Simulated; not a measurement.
# C7N: a trial structure relaxed

The task: take a trial cell of C7N to zero force and stress.

Method: DFT PBE, scalar-relativistic, plane waves, PAW.

## (1) Starting point

The structure is cubic, space group Fm-3m (No. 225). Conventional cell: a = 7.198 Å, b = 7.198 Å, c = 7.198 Å, α = 90.00°, β = 90.00°, γ = 90.00°. C (site symmetry mmm) is surrounded by 10 C at 2.54 Å and 2 N at 2.54 Å. C (site symmetry m-3m) is surrounded by 12 C at 2.54 Å. Around N (site symmetry m-3m) lie 12 C at 2.54 Å.

Structure file:

```
C N
1.0
     0.00000    3.59893    3.59893
     3.59893    0.00000    3.59893
     3.59893    3.59893    0.00000
C N
7 1
Direct
  0.50000 0.00000 0.00000
  0.00000 0.50000 0.50000
  0.00000 0.50000 0.00000
  0.50000 0.00000 0.50000
  0.00000 0.00000 0.50000
  0.50000 0.50000 0.00000
  0.50000 0.50000 0.50000
  0.00000 0.00000 0.00000
```

The cell is invented: species swapped into a database cell of Zn7Tc (Fm-3m, No. 225), with C on the Zn sites and N on the Tc sites. The dimensions are guesses.

## (2) The guess as it stands, on a coarse mesh

The input, input.yaml:

```yaml
crystal:
  lattice:
    - [0.0, 3.59892833, 3.59892833]
    - [3.59892833, 0.0, 3.59892833]
    - [3.59892833, 3.59892833, 0.0]
  atoms:
    - { symbol: C, position: [0.5, 0.0, 0.0] }
    - { symbol: C, position: [0.0, 0.5, 0.5] }
    - { symbol: C, position: [0.0, 0.5, 0.0] }
    - { symbol: C, position: [0.5, 0.0, 0.5] }
    - { symbol: C, position: [0.0, 0.0, 0.5] }
    - { symbol: C, position: [0.5, 0.5, 0.0] }
    - { symbol: C, position: [0.5, 0.5, 0.5] }
    - { symbol: "N", position: [0.0, 0.0, 0.0] }
basis:
  ecutwfc: 420
kpoints:
  mp_grid: { grid: [4, 4, 4] }
hamiltonian:
  xc: pbe
scf:
  occupations: { method: gaussian, width: 0.1 }
  lower_state_search: "off"
output:
  forces: true
  stress: true
  eigenvalues: true
```

Started as:

```console
$ dft run input.yaml --threads 1 --pin off --max-ram 2048MiB --backend cpu --events-out ev --progress --plain --runs-dir out
```

The program printed (excerpt; [...] marks lines left out):

```text
Warning: RAYON_NUM_THREADS=1 ignored (pool sized by the plan → 1); use --threads N
[...]
Pseudopotentials: kind: paw
Pseudopotential: C, paw, valence charge 4, recommended cutoff 420 eV (normal), C.paw
Pseudopotential: N, paw, valence charge 5, recommended cutoff 420 eV (normal), N.paw
Functional definition: PBE
[...]
Crystal: 8 atoms, lattice volume = 93.229 Å³
Basis set: ecut = 420 eV, 1837 PW (Γ), exchange–correlation on 72×72×72 points (8 copies of the dense FFT grid, shifted against one another)
Bands: 25, of which v1, the nominal top of the filled ones, is band 17 counted from 1 (16 counted from 0)
Symmetry: 48 space group operations
Space group: Fm-3m (ITA 225), of the structure as read, at distance tolerance 4.5e-5 Å
[...]
Fermi energy:    4.002510 eV
[...]
--- Forces (eV/Å), atoms counted from 1 ---
  atom   1  C      0.00000000     0.00000000    -0.00000000
  atom   2  C      0.00000000    -0.00000000    -0.00000000
  atom   3  C      0.00000000     0.00000000    -0.00000000
  atom   4  C      0.00000000    -0.00000000     0.00000000
  atom   5  C      0.00000000    -0.00000000     0.00000000
  atom   6  C      0.00000000    -0.00000000     0.00000000
  atom   7  C      0.00000000    -0.00000000    -0.00000000
  atom   8  N     -0.00000000     0.00000000    -0.00000000
[...]
--- Stress (GPa, compression-positive) ---
      -28.586504       0.000000      -0.000000
        0.000000     -28.586504      -0.000000
        0.000000       0.000000     -28.586504
  P = ⅓ Tr σ = -28.5865 GPa (-285.865 kbar)
--- Band table (eV; the first three rows and the last of 8) ---
[... band rows left out ...]
[...]
```

Wall time 4.3 s (1 thread of Intel Xeon Platinum 8275CL at 3.00GHz (Skylake/Cascade Lake), shared host); peak memory 0.35 GiB.

The probe gives pressure -28.6 GPa, largest force 0.00 eV/Å, gap on this mesh none (metal). A cheap, loose relaxation comes first.

## (3) Spin check on a coarse mesh

The input, input.yaml:

```yaml
crystal:
  lattice:
    - [0.0, 3.59892833, 3.59892833]
    - [3.59892833, 0.0, 3.59892833]
    - [3.59892833, 3.59892833, 0.0]
  atoms:
    - { symbol: C, position: [0.5, 0.0, 0.0], spin: 1.0 }
    - { symbol: C, position: [0.0, 0.5, 0.5], spin: 1.0 }
    - { symbol: C, position: [0.0, 0.5, 0.0], spin: 1.0 }
    - { symbol: C, position: [0.5, 0.0, 0.5], spin: 1.0 }
    - { symbol: C, position: [0.0, 0.0, 0.5], spin: 1.0 }
    - { symbol: C, position: [0.5, 0.5, 0.0], spin: 1.0 }
    - { symbol: C, position: [0.5, 0.5, 0.5], spin: 1.0 }
    - { symbol: "N", position: [0.0, 0.0, 0.0], spin: 1.0 }
basis:
  ecutwfc: 420
kpoints:
  mp_grid: { grid: [4, 4, 4] }
hamiltonian:
  xc: pbe
scf:
  occupations: { method: gaussian, width: 0.1 }
  lower_state_search: "off"
output:
  forces: true
  stress: true
  eigenvalues: true
  populations: true
magnetization:
  spin_polarized: true
```

Started as:

```console
$ dft run input.yaml --threads 1 --pin off --max-ram 2048MiB --backend cpu --events-out ev --progress --plain --runs-dir out
```

The program printed (excerpt; [...] marks lines left out):

```text
[...]
SCF converged after 21 iterations
Magnetization: -0.0000 μB (16.5000 up, 16.5000 down)
Absolute magnetization: 0.0000 μB (∫|ρ↑−ρ↓|, with the PAW one-centre terms)
Spin contamination: 0.0000 ħ² per cell (⟨S²⟩ above its minimum at these occupations)
[...]
Free energy (F): -2099.893087 eV
[...]
E sigma→0 (E₀):  -2099.892753 eV
Entropy (-TS):   -0.000667 eV (-0.083 meV/atom)
Fermi energy:    4.002510 eV
[...]
--- Band table (eV; the first three rows and the last of 16) ---
[... band rows left out ...]
[...]
--- Löwdin populations: 8 sites ---
  site symbol       q [e]    m [muB]
     0      C      3.9641     0.0000
     1      C      3.9641     0.0000
     2      C      3.9641     0.0000
     3      C      3.9641     0.0000
     4      C      3.9641     0.0000
     5      C      3.9641     0.0000
     6      C      3.9941    -0.0000
     7      N      5.1422     0.0000
  spilling = 0.002394 (of n_electrons = 33.000000)
```

Wall time 4.8 s (1 thread of Intel Xeon Platinum 8275CL at 3.00GHz (Skylake/Cascade Lake), shared host); peak memory 0.4 GiB.

By site:

```
atom  Löwdin electrons
  C1              3.96
  C2              3.96
  C3              3.96
  C4              3.96
  C5              3.96
  C6              3.96
  C7              3.99
  N8              5.14
```

The same cell is solved with trial moments on C and N. The largest site moment that stays is 0.00 μB and the cell's total 0.00 μB. The workflow keeps spin only above 0.25 μB on a site, so the next run goes without spin.

(Part 1 of 3 ends here.)
